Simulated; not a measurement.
**AlTlGaBSb2P2: random occupations of a lattice**

The task, for AlTlGaBSb2P2: place the elements on a lattice in several ways and compare the relaxed cells.

Method: DFT PBEsol, scalar-relativistic, plane waves, PAW.

## 1. The system as given

The cell holds 24 atoms (Al3B3Ga3P6Sb6Tl3): a = 7.871 Å, b = 7.871 Å, c = 9.640 Å, α = 90.00°, β = 90.00°, γ = 120.00°.

The sites of an ideal zinc blende lattice, at a guessed lattice constant, take 3 Ga, 3 Al, 3 Tl, 3 B; 6 Sb, 6 P (sublattices apart by semicolons), with a shake of 0.02 Å. Warren-Cowley parameters of the first shell (negative: unlike neighbours preferred): Al-B -0.11, Al-Ga +0.00, Al-Tl +0.00, B-Ga -0.11, B-Tl -0.11, Ga-Tl +0.00. In a cell this small the draw can fall short of the order aimed at.

The coordinates stand in the first input below.

## 2. Relaxation without symmetry, coarse mesh

Cell and atoms move without symmetry, on a coarse mesh with loose thresholds.

The input, input.yaml:

```yaml
crystal:
  lattice:
    - [-5.5656566, -5.5656566, 0.0]
    - [0.0, 5.5656566, 5.5656566]
    - [-5.5656566, 5.5656566, -5.5656566]
  atoms:
    - { symbol: B, position: [0.5000417249, 0.0022096069, 0.0011049944] }
    - { symbol: B, position: [0.8287669552, 0.1657530561, 0.66779228] }
    - { symbol: B, position: [0.668832242, 0.8374122779, 0.3372953035] }
    - { symbol: Al, position: [0.0035031344, 0.0007206878, 0.9996661453] }
    - { symbol: Al, position: [0.0001910461, 0.5021664985, 0.9996215108] }
    - { symbol: Al, position: [0.1689247655, 0.8357131437, 0.3322490346] }
    - { symbol: P, position: [0.8337763846, 0.1694048455, 0.9131569505] }
    - { symbol: P, position: [0.1682318073, 0.3388527709, 0.5829176712] }
    - { symbol: P, position: [0.5039964371, 0.5041030624, 0.24930364] }
    - { symbol: P, position: [0.3354885347, 0.6657757927, 0.9151771501] }
    - { symbol: P, position: [0.8328022183, 0.6634077908, 0.9127344529] }
    - { symbol: P, position: [0.1665665222, 0.8327984297, 0.5800475875] }
    - { symbol: Ga, position: [0.3342541346, 0.1624137112, 0.6661839005] }
    - { symbol: Ga, position: [0.6657830376, 0.3350854847, 0.3331995006] }
    - { symbol: Ga, position: [0.1694040427, 0.3359173088, 0.3323630908] }
    - { symbol: Sb, position: [0.3293682684, 0.1645976281, 0.9178721219] }
    - { symbol: Sb, position: [0.6670817145, 0.3334072448, 0.5779233246] }
    - { symbol: Sb, position: [0.0046650016, 0.4973624137, 0.246917118] }
    - { symbol: Sb, position: [0.6654995966, 0.8349636133, 0.5838718235] }
    - { symbol: Sb, position: [0.5010769963, 0.9995558853, 0.2477316775] }
    - { symbol: Sb, position: [0.001947554, 0.9979910921, 0.2500296611] }
    - { symbol: Tl, position: [0.4971771228, 0.500796589, 0.9992132212] }
    - { symbol: Tl, position: [0.8346338667, 0.6658384056, 0.6664724692] }
    - { symbol: Tl, position: [0.3355496002, 0.6733868357, 0.6660543436] }
  symmetry: { detect: false }
basis:
  ecutwfc: 420
kpoints:
  mp_grid: { grid: [2, 2, 2], shift: [0.5, 0.5, 0.5] }
hamiltonian:
  xc: pbesol
scf:
  occupations: { method: gaussian, width: 0.1 }
  lower_state_search: "off"
output:
  forces: true
  stress: true
  eigenvalues: true
relax:
  adjacent_minimum: "off"
  f_tol: 0.04
  max_steps: 50
  cell: { stress_tol: 0.3 }
```

The run is started by

```sh
$ dft run input.yaml --threads 4 --pin off --max-ram 9216MiB --backend cpu --events-out ev --progress --plain --runs-dir out
```

Output, shortened:

```text
Warning: RAYON_NUM_THREADS=4 ignored (pool sized by the plan → 4); use --threads N
[...]
Pseudopotentials: kind: paw
Pseudopotential: B, paw, valence charge 3, recommended cutoff 420 eV (normal), B.paw
Pseudopotential: Al, paw, valence charge 3, recommended cutoff 420 eV (normal), Al.paw
Pseudopotential: P, paw, valence charge 5, recommended cutoff 420 eV (normal), P.paw
Pseudopotential: Ga, paw, valence charge 13, recommended cutoff 420 eV (normal), Ga.paw
Pseudopotential: Sb, paw, valence charge 15, recommended cutoff 420 eV (normal), Sb.paw
Pseudopotential: Tl, paw, valence charge 13, recommended cutoff 420 eV (normal), Tl.paw
Functional definition: PBEsol
[...]
Crystal: 24 atoms, lattice volume = 517.214 Å³
[...]
relax step   5: F+E_penalty+E_count = -90035.34937585 eV  Δ(F+E_penalty+E_count) = -8.695e-2 eV  max|allowed force component| = 1.089e-1 eV/Å  Δτ_max = 0.0773 Å  P = +0.001 GPa  Ω = 550.067 Å³  energy of the carried Pulay correction = -1.105e-2 eV  (6 SCF iters, dr2 threshold 2.40e-6 eV, accepted)
[...]
relax step   6: F+E_penalty+E_count = -90035.36498754 eV  Δ(F+E_penalty+E_count) = -1.561e-2 eV  max|allowed force component| = 1.164e-1 eV/Å  Δτ_max = 0.0549 Å  P = +0.052 GPa  Ω = 549.238 Å³  energy of the carried Pulay correction = -1.078e-2 eV  (6 SCF iters, dr2 threshold 7.42e-7 eV, accepted)
[...]
SCF iter   1: F=—  HF=-90035.372143 eV  |F-HF|=—  |Δ(HF+E_count)|=         —  Δρ=1.21e-3  dr2=5.55e-3  ethr=2.36e-6  ⟨swp⟩=3.0  Hψ=2613  notcnv=0
```

[end of part 1 of 4]

Cost: 4 timed runs behind this (inputs of 24 atoms) needed 29 to 94 s of wall time each, on 4 threads of AMD EPYC 9R45 (Zen 5). Among them: PBEsol cell relaxation (2 runs), 29 to 50 s each; PBEsol single point, 52 s. Each time covers all that its run computed. The hosts were shared, so the times are rough. The program was a development build.
